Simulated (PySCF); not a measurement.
# C₂H₉GaS₃Si, a complex of two parts: NMR shifts and interaction energy, part 3 of 4

PySCF 2.14.0. Atoms count from 0, parts from 1. The steps go on from the part before.

## (9) Counterpoise and decomposition: PBE0-D3(BJ)/def2-SVP, 1050 fs

What the job is given:

```
{"job": {"kind": "inter", "xc": "PBE0", "basis": "def2-SVP", "disp": "d3bj"}, "charge": 0, "multiplicity": 1, "parts": [{"atoms": "0-12", "charge": 0, "multiplicity": 1}, {"atoms": "13-15", "charge": 0, "multiplicity": 1}]}
C      0.385593     1.253611     2.406564
Si    -0.827965     1.546031     0.952405
C     -2.009822     0.025008     0.968356
S     -1.753929    -1.377788    -0.226479
Ga    -0.569830    -0.206413    -1.700445
S      0.353972     1.686684    -0.870321
H     -0.077361     0.933832     3.343017
H      0.960345     2.170518     2.547958
H      1.155901     0.516087     2.187051
H     -1.693916     2.684999     0.897369
H     -2.016734    -0.508496     1.889104
H     -3.051691     0.379507     0.771417
H     -0.604046    -0.522435    -3.234768
S      1.895388    -1.548629    -1.695680
H      2.213583    -0.460861    -2.369926
H      2.381505    -1.054320    -0.563634
```

Level: PBE0-D3(BJ)/def2-SVP interaction energy, counterpoise and uncorrected, gas phase.

The log of the run:

```text
part 1, own basis, geometry of the cluster
coarse grid: 54128 points
cycle   1  E = -3089.7928038851  dE = -1.330e-01  |g| = 6.046e-01  |ddm| = 3.737e+00
cycle   2  E = -3089.7373187886  dE =  5.549e-02  |g| = 8.064e-01  |ddm| = 1.411e+00
cycle   3  E = -3089.8683741703  dE = -1.311e-01  |g| = 5.721e-02  |ddm| = 8.622e-01
cycle   4  E = -3089.8692207720  dE = -8.466e-04  |g| = 2.093e-02  |ddm| = 9.412e-02
cycle   5  E = -3089.8693431255  dE = -1.224e-04  |g| = 5.148e-03  |ddm| = 2.854e-02
cycle   6  E = -3089.8693508229  dE = -7.697e-06  |g| = 1.024e-03  |ddm| = 7.306e-03
final grid: 108728 points
cycle   7  E = -3089.8693313813  dE =  2.479e-08  |g| = 1.168e-03  |ddm| = 3.494e-03
cycle   8  E = -3089.8693310531  dE =  3.282e-07  |g| = 1.569e-03  |ddm| = 3.608e-03
cycle   9  E = -3089.8693318357  dE = -7.826e-07  |g| = 1.659e-04  |ddm| = 2.018e-03
cycle  10  E = -3089.8693318406  dE = -4.893e-09  |g| = 1.492e-05  |ddm| = 1.350e-04
cycle  11  E = -3089.8693318406  dE = -5.002e-11  |g| = 6.146e-06  |ddm| = 2.386e-05
converged SCF energy = -3089.8693318406

part 2, own basis, geometry of the cluster
coarse grid: 2864 points
cycle   1  E = -399.0751883210  dE = -7.506e-02  |g| = 1.637e-01  |ddm| = 1.399e+00
cycle   2  E = -399.0790598630  dE = -3.872e-03  |g| = 1.385e-01  |ddm| = 4.481e-01
cycle   3  E = -399.0848508220  dE = -5.791e-03  |g| = 3.433e-03  |ddm| = 2.016e-01
cycle   4  E = -399.0848538537  dE = -3.032e-06  |g| = 4.153e-04  |ddm| = 3.468e-03
final grid: 22496 points
cycle   5  E = -399.1196184323  dE = -4.162e-06  |g| = 2.602e-03  |ddm| = 1.398e-02
cycle   6  E = -399.1196191447  dE = -7.124e-07  |g| = 2.026e-03  |ddm| = 6.786e-03
cycle   7  E = -399.1196203019  dE = -1.157e-06  |g| = 7.112e-05  |ddm| = 3.021e-03
cycle   8  E = -399.1196203036  dE = -1.715e-09  |g| = 1.156e-05  |ddm| = 8.861e-05
cycle   9  E = -399.1196203037  dE = -4.428e-11  |g| = 8.079e-07  |ddm| = 1.176e-05
converged SCF energy = -399.1196203037

part 1, own basis, relaxed alone: E = -3089.8840629986 (as before)

part 2, own basis, relaxed alone: E = -399.1198285415 (as before)

cluster
final grid: 131224 points
cycle   1  E = -3489.0003134256  dE = -2.072e-02  |g| = 6.689e-02  |ddm| = 6.837e-01
cycle   2  E = -3489.0008824969  dE = -5.691e-04  |g| = 5.490e-02  |ddm| = 2.032e-01
cycle   3  E = -3489.0018721892  dE = -9.897e-04  |g| = 9.353e-03  |ddm| = 9.336e-02
cycle   4  E = -3489.0018973762  dE = -2.519e-05  |g| = 3.462e-03  |ddm| = 1.802e-02
cycle   5  E = -3489.0019002657  dE = -2.890e-06  |g| = 9.573e-04  |ddm| = 5.530e-03
cycle   6  E = -3489.0019004969  dE = -2.312e-07  |g| = 1.393e-04  |ddm| = 1.214e-03
cycle   7  E = -3489.0019005015  dE = -4.627e-09  |g| = 6.762e-05  |ddm| = 2.503e-04
cycle   8  E = -3489.0019005028  dE = -1.305e-09  |g| = 1.411e-05  |ddm| = 8.976e-05
cycle   9  E = -3489.0019005029  dE = -7.185e-11  |g| = 4.116e-06  |ddm| = 2.437e-05
converged SCF energy = -3489.0019005029

part 1 in the basis of the cluster
final grid: 131224 points
cycle   1  E = -3089.8705649829  dE = -1.237e-03  |g| = 2.875e-03  |ddm| = 2.807e-01
cycle   2  E = -3089.8705695272  dE = -4.544e-06  |g| = 1.953e-03  |ddm| = 1.616e-02
cycle   3  E = -3089.8705705781  dE = -1.051e-06  |g| = 9.975e-04  |ddm| = 4.294e-03
cycle   4  E = -3089.8705708433  dE = -2.652e-07  |g| = 3.075e-04  |ddm| = 1.315e-03
cycle   5  E = -3089.8705708566  dE = -1.338e-08  |g| = 2.081e-05  |ddm| = 2.456e-04
cycle   6  E = -3089.8705708568  dE = -1.210e-10  |g| = 8.181e-06  |ddm| = 3.456e-05
converged SCF energy = -3089.8705708568

part 2 in the basis of the cluster
final grid: 131224 points
cycle   1  E = -399.1230724622  dE = -3.460e-03  |g| = 1.191e-02  |ddm| = 3.598e-01
cycle   2  E = -399.1231320901  dE = -5.963e-05  |g| = 7.467e-03  |ddm| = 4.273e-02
cycle   3  E = -399.1231491489  dE = -1.706e-05  |g| = 1.379e-03  |ddm| = 1.426e-02
cycle   4  E = -399.1231498565  dE = -7.076e-07  |g| = 1.410e-04  |ddm| = 3.049e-03
cycle   5  E = -399.1231498633  dE = -6.829e-09  |g| = 1.576e-05  |ddm| = 2.094e-04
cycle   6  E = -399.1231498634  dE = -1.096e-10  |g| = 1.179e-06  |ddm| = 3.022e-05
converged SCF energy = -399.1231498634

Interaction energy (kcal/mol)
  counterpoise       -7.877
  uncorrected       -10.877
  dispersion part    -2.744
  deformation         9.645
  binding             1.768

Decomposition of the uncorrected value (kcal/mol)
  electrostatic     -17.434
  Pauli              23.299
  orbital           -13.997
  dispersion         -2.744

Charge of each part in the cluster: -0.095 0.095
```

It took 47 s on 1 thread of Intel Xeon Platinum 8488C, shared host; peak memory 0.78 GiB.

In short: -7.88 kcal/mol with counterpoise, basis-set superposition error 3.00.

## (10) Shielding tensors: 1275 fs

What the job is given:

```
{"job": {"kind": "nmr", "xc": "PBE0", "basis": "pcSseg-1", "pop": false}, "charge": 0, "multiplicity": 1, "parts": [{"atoms": "0-12", "charge": 0, "multiplicity": 1}, {"atoms": "13-15", "charge": 0, "multiplicity": 1}]}
C      0.013638     1.432251     2.607380
Si    -0.899596     1.722856     0.971474
C     -2.208126     0.347043     0.865864
S     -1.640456    -1.262013     0.069184
Ga    -0.399658    -0.256713    -1.497469
S      0.511970     1.610904    -0.680497
H     -0.637205     1.661988     3.460832
H      0.946605     1.955782     2.727714
H      0.150645     0.323356     2.727092
H     -1.500050     3.008580     0.664072
H     -2.577725    -0.030282     1.786578
H     -3.067929     0.720904     0.283866
H     -0.643724    -0.448647    -3.037844
S      1.892215    -1.814380    -1.676633
H      2.481575    -0.741120    -2.178791
H      2.228797    -1.505556    -0.390351
```

Level: GIAO PBE0/pcSseg-1 NMR shielding, non-relativistic, gas phase.

The log of the run:

```text
coarse grid: 65384 points
cycle   1  E = -3489.3709923964  dE = -1.188e-01  |g| = 1.052e+00  |ddm| = 3.813e+00
cycle   2  E = -3489.2938248427  dE =  7.717e-02  |g| = 1.270e+00  |ddm| = 1.531e+00
cycle   3  E = -3489.4926735945  dE = -1.988e-01  |g| = 1.079e-01  |ddm| = 9.797e-01
cycle   4  E = -3489.4948571513  dE = -2.184e-03  |g| = 3.838e-02  |ddm| = 1.671e-01
cycle   5  E = -3489.4953010044  dE = -4.439e-04  |g| = 5.044e-03  |ddm| = 5.239e-02
cycle   6  E = -3489.4953069252  dE = -5.921e-06  |g| = 2.186e-03  |ddm| = 7.726e-03
final grid: 131224 points
cycle   7  E = -3489.4953291853  dE =  3.642e-07  |g| = 2.548e-03  |ddm| = 5.096e-03
cycle   8  E = -3489.4953282446  dE =  9.408e-07  |g| = 3.151e-03  |ddm| = 5.673e-03
cycle   9  E = -3489.4953309478  dE = -2.703e-06  |g| = 2.711e-04  |ddm| = 3.115e-03
cycle  10  E = -3489.4953309653  dE = -1.749e-08  |g| = 3.512e-05  |ddm| = 3.009e-04
cycle  11  E = -3489.4953309656  dE = -3.165e-10  |g| = 5.778e-06  |ddm| = 4.416e-05
converged SCF energy = -3489.4953309656

GIAO shielding tensors (ppm)
atom      isotropic    diamagn.    paramagn.     s11        s22        s33       span
  0 C      182.641     252.532     -69.891    172.104    181.700    194.118     22.015
  1 Si     337.326     879.037    -541.711    262.993    351.516    397.470    134.477
  2 C      166.925     255.040     -88.115    139.592    176.271    184.913     45.320
  3 S      624.814    1059.649    -434.835    541.453    635.044    697.945    156.492
  4 Ga    1335.791    2641.365   -1305.574   1179.232   1386.302   1441.839    262.608
  5 S      716.046    1061.885    -345.839    628.402    711.639    808.096    179.694
  6 H       31.247      27.236       4.011     26.316     27.806     39.619     13.303
  7 H       31.455      29.777       1.678     25.987     29.185     39.194     13.208
  8 H       30.372      31.986      -1.614     25.596     31.080     34.439      8.843
  9 H       26.247      28.441      -2.195     21.473     23.851     33.416     11.943
 10 H       29.999      31.907      -1.908     23.275     27.874     38.848     15.573
 11 H       29.335      30.213      -0.877     22.425     27.263     38.318     15.893
 12 H       25.490      28.906      -3.417     18.123     20.418     37.928     19.806
 13 S      642.133    1057.291    -415.159    527.163    630.253    768.982    241.818
 14 H       29.665      30.746      -1.081     23.153     27.658     38.184     15.031
 15 H       28.774      30.021      -1.247     23.152     26.711     36.459     13.307
```

Wall time 42 s (1 thread of Intel Xeon Platinum 8488C, shared host); peak memory 1.2 GiB.

In short: δ C2 20.0, C0 4.3, Si1 11.8, S3 -121, H12 6.23, H9 5.47 ppm.

## (11) Interaction energy: PBE0-D3(BJ)/def2-SVP, 1275 fs

Same as in step 10 but for these lines:

```diff
@@ -1,2 +1,2 @@
-{"job": {"kind": "nmr", "xc": "PBE0", "basis": "pcSseg-1", "pop": false}, "charge": 0, "multiplicity": 1, "parts": [{"atoms": "0-12", "charge": 0, "multiplicity": 1}, {"atoms": "13-15", "charge": 0, "multiplicity": 1}]}
+{"job": {"kind": "inter", "xc": "PBE0", "basis": "def2-SVP", "disp": "d3bj"}, "charge": 0, "multiplicity": 1, "parts": [{"atoms": "0-12", "charge": 0, "multiplicity": 1}, {"atoms": "13-15", "charge": 0, "multiplicity": 1}]}
 C      0.013638     1.432251     2.607380
```

Level: PBE0-D3(BJ)/def2-SVP interaction energy, counterpoise and uncorrected, gas phase.

The log of the run:

```text
part 1, own basis, geometry of the cluster
coarse grid: 54128 points
cycle   1  E = -3089.7877097554  dE = -1.113e-01  |g| = 6.066e-01  |ddm| = 3.736e+00
cycle   2  E = -3089.7336686118  dE =  5.404e-02  |g| = 8.063e-01  |ddm| = 1.434e+00
cycle   3  E = -3089.8643981833  dE = -1.307e-01  |g| = 5.722e-02  |ddm| = 8.661e-01
cycle   4  E = -3089.8652356355  dE = -8.375e-04  |g| = 2.108e-02  |ddm| = 9.654e-02
cycle   5  E = -3089.8653602903  dE = -1.247e-04  |g| = 5.187e-03  |ddm| = 2.853e-02
cycle   6  E = -3089.8653681698  dE = -7.880e-06  |g| = 1.140e-03  |ddm| = 7.595e-03
final grid: 108728 points
cycle   7  E = -3089.8653807924  dE =  1.890e-07  |g| = 1.439e-03  |ddm| = 4.387e-03
cycle   8  E = -3089.8653801487  dE =  6.437e-07  |g| = 2.012e-03  |ddm| = 5.225e-03
cycle   9  E = -3089.8653815043  dE = -1.356e-06  |g| = 1.567e-04  |ddm| = 3.037e-03
cycle  10  E = -3089.8653815095  dE = -5.176e-09  |g| = 1.742e-05  |ddm| = 1.543e-04
cycle  11  E = -3089.8653815096  dE = -8.777e-11  |g| = 6.320e-06  |ddm| = 2.467e-05
converged SCF energy = -3089.8653815096

part 2, own basis, geometry of the cluster
coarse grid: 2864 points
cycle   1  E = -399.0747119692  dE = -9.476e-02  |g| = 1.675e-01  |ddm| = 1.388e+00
cycle   2  E = -399.0786250603  dE = -3.913e-03  |g| = 1.443e-01  |ddm| = 4.565e-01
cycle   3  E = -399.0850140458  dE = -6.389e-03  |g| = 3.703e-03  |ddm| = 2.088e-01
cycle   4  E = -399.0850176576  dE = -3.612e-06  |g| = 7.125e-04  |ddm| = 4.143e-03
final grid: 22496 points
cycle   5  E = -399.1198098484  dE = -4.571e-06  |g| = 2.863e-03  |ddm| = 1.436e-02
cycle   6  E = -399.1198106979  dE = -8.495e-07  |g| = 2.256e-03  |ddm| = 7.393e-03
cycle   7  E = -399.1198121547  dE = -1.457e-06  |g| = 9.142e-05  |ddm| = 3.319e-03
cycle   8  E = -399.1198121575  dE = -2.860e-09  |g| = 1.133e-05  |ddm| = 1.088e-04
cycle   9  E = -399.1198121576  dE = -4.252e-11  |g| = 9.235e-07  |ddm| = 1.242e-05
converged SCF energy = -399.1198121576

part 1, own basis, relaxed alone: E = -3089.8840629986 (as before)

part 2, own basis, relaxed alone: E = -399.1198285415 (as before)

cluster
final grid: 131224 points
cycle   1  E = -3489.0028724388  dE = -2.324e-02  |g| = 7.452e-02  |ddm| = 7.278e-01
cycle   2  E = -3489.0035676213  dE = -6.952e-04  |g| = 6.144e-02  |ddm| = 2.273e-01
cycle   3  E = -3489.0048181673  dE = -1.251e-03  |g| = 1.058e-02  |ddm| = 1.035e-01
cycle   4  E = -3489.0048464301  dE = -2.826e-05  |g| = 3.716e-03  |ddm| = 1.743e-02
cycle   5  E = -3489.0048488762  dE = -2.446e-06  |g| = 1.099e-03  |ddm| = 4.920e-03
cycle   6  E = -3489.0048491644  dE = -2.882e-07  |g| = 1.226e-04  |ddm| = 1.469e-03
cycle   7  E = -3489.0048491684  dE = -3.919e-09  |g| = 6.305e-05  |ddm| = 2.700e-04
cycle   8  E = -3489.0048491695  dE = -1.195e-09  |g| = 1.512e-05  |ddm| = 9.658e-05
cycle   9  E = -3489.0048491696  dE = -5.275e-11  |g| = 4.493e-06  |ddm| = 2.473e-05
converged SCF energy = -3489.0048491696

part 1 in the basis of the cluster
final grid: 131224 points
cycle   1  E = -3089.8663230273  dE = -9.444e-04  |g| = 2.123e-03  |ddm| = 2.134e-01
cycle   2  E = -3089.8663256399  dE = -2.613e-06  |g| = 1.262e-03  |ddm| = 1.190e-02
cycle   3  E = -3089.8663260175  dE = -3.776e-07  |g| = 7.975e-04  |ddm| = 3.020e-03
cycle   4  E = -3089.8663261886  dE = -1.711e-07  |g| = 1.927e-04  |ddm| = 9.993e-04
cycle   5  E = -3089.8663261941  dE = -5.472e-09  |g| = 1.349e-05  |ddm| = 1.618e-04
cycle   6  E = -3089.8663261941  dE = -5.866e-11  |g| = 6.650e-06  |ddm| = 2.379e-05
converged SCF energy = -3089.8663261941

part 2 in the basis of the cluster
final grid: 131224 points
cycle   1  E = -399.1233841706  dE = -3.587e-03  |g| = 1.244e-02  |ddm| = 4.190e-01
cycle   2  E = -399.1234455221  dE = -6.135e-05  |g| = 8.184e-03  |ddm| = 4.433e-02
cycle   3  E = -399.1234662877  dE = -2.077e-05  |g| = 1.395e-03  |ddm| = 1.576e-02
cycle   4  E = -399.1234670303  dE = -7.426e-07  |g| = 1.348e-04  |ddm| = 3.127e-03
cycle   5  E = -399.1234670366  dE = -6.284e-09  |g| = 1.876e-05  |ddm| = 2.259e-04
cycle   6  E = -399.1234670367  dE = -1.347e-10  |g| = 4.104e-06  |ddm| = 3.570e-05
converged SCF energy = -399.1234670367

Interaction energy (kcal/mol)
  counterpoise      -11.939
  uncorrected       -14.836
  dispersion part    -2.491
  deformation        11.844
  binding            -0.095

Decomposition of the uncorrected value (kcal/mol)
  electrostatic     -18.902
  Pauli              22.381
  orbital           -15.824
  dispersion         -2.491

Charge of each part in the cluster: -0.111 0.111
```

It took 49 s on 1 thread of Intel Xeon Platinum 8488C, shared host; peak memory 0.78 GiB.

Counterpoise interaction energy: -11.94 kcal/mol.

## (12) Nuclear shieldings: 1500 fs

What the job is given:

```
{"job": {"kind": "nmr", "xc": "PBE0", "basis": "pcSseg-1", "pop": false}, "charge": 0, "multiplicity": 1, "parts": [{"atoms": "0-12", "charge": 0, "multiplicity": 1}, {"atoms": "13-15", "charge": 0, "multiplicity": 1}]}
C      0.025691     1.131043     2.593827
Si    -0.834378     1.531697     0.937369
C     -2.239747     0.284357     0.665268
S     -1.686596    -1.290857    -0.040537
Ga    -0.310127    -0.402017    -1.608090
S      0.630047     1.445948    -0.599209
H     -0.645608     1.283998     3.444161
H      0.935978     1.739137     2.697012
H      0.294660     0.061900     2.659051
H     -1.491337     2.859079     0.922370
H     -2.680595    -0.024838     1.588410
H     -3.080059     0.753459     0.123124
H     -0.520152    -0.397702    -3.113291
S      2.020969    -1.595415    -1.841793
H      2.330133    -0.348326    -2.271909
H      2.445985    -1.220413    -0.617236
```

With the program's defaults for keys left out, this is: GIAO PBE0/pcSseg-1 NMR shielding, non-relativistic, gas phase.

The log of the run:

```text
coarse grid: 65384 points
cycle   1  E = -3489.3696183499  dE = -4.768e-02  |g| = 1.056e+00  |ddm| = 3.835e+00
cycle   2  E = -3489.2849373143  dE =  8.468e-02  |g| = 1.287e+00  |ddm| = 1.587e+00
cycle   3  E = -3489.4942741490  dE = -2.093e-01  |g| = 1.110e-01  |ddm| = 1.021e+00
cycle   4  E = -3489.4966925600  dE = -2.418e-03  |g| = 4.048e-02  |ddm| = 1.818e-01
cycle   5  E = -3489.4971949586  dE = -5.024e-04  |g| = 6.697e-03  |ddm| = 6.049e-02
cycle   6  E = -3489.4972055630  dE = -1.060e-05  |g| = 2.937e-03  |ddm| = 1.125e-02
cycle   7  E = -3489.4972079742  dE = -2.411e-06  |g| = 6.301e-04  |ddm| = 3.882e-03
final grid: 131224 points
cycle   8  E = -3489.4971773738  dE = -2.555e-08  |g| = 8.313e-04  |ddm| = 3.143e-03
cycle   9  E = -3489.4971771758  dE =  1.980e-07  |g| = 1.206e-03  |ddm| = 2.199e-03
cycle  10  E = -3489.4971775625  dE = -3.867e-07  |g| = 6.864e-05  |ddm| = 1.269e-03
cycle  11  E = -3489.4971775638  dE = -1.305e-09  |g| = 1.141e-05  |ddm| = 9.653e-05
cycle  12  E = -3489.4971775638  dE = -3.274e-11  |g| = 4.420e-06  |ddm| = 1.859e-05
converged SCF energy = -3489.4971775638

GIAO shielding tensors (ppm)
atom      isotropic    diamagn.    paramagn.     s11        s22        s33       span
  0 C      181.325     253.232     -71.907    166.576    180.198    197.202     30.626
  1 Si     340.155     878.817    -538.663    273.052    347.683    399.729    126.677
  2 C      170.038     255.457     -85.419    151.534    173.046    185.533     34.000
  3 S      660.070    1059.077    -399.007    576.512    684.498    719.202    142.690
  4 Ga    1360.292    2640.962   -1280.670   1178.418   1356.243   1546.214    367.796
  5 S      735.422    1061.927    -326.505    632.139    737.775    836.352    204.213
  6 H       31.442      28.087       3.355     26.315     27.831     40.181     13.866
  7 H       31.058      29.304       1.754     25.789     29.384     38.001     12.212
  8 H       30.764      32.219      -1.455     26.281     31.068     34.944      8.663
  9 H       26.336      28.287      -1.951     22.449     23.415     33.145     10.696
 10 H       30.044      31.932      -1.888     23.936     27.316     38.880     14.944
 11 H       29.544      30.397      -0.853     23.067     26.741     38.823     15.757
 12 H       26.059      29.718      -3.659     18.322     20.580     39.277     20.955
 13 S      616.758    1057.171    -440.413    472.408    652.828    725.037    252.629
 14 H       28.574      29.705      -1.131     21.764     28.447     35.509     13.745
 15 H       28.703      30.274      -1.572     22.632     26.975     36.501     13.870
```

Run time: 45 s. Hardware: 1 thread of Intel Xeon Platinum 8488C, shared host; peak memory 1.2 GiB.

In short: δ C2 16.9, C0 5.6, Si1 9.0, S13 -113, H12 5.66, H9 5.38 ppm.

(Continued in part 4 of 4.)
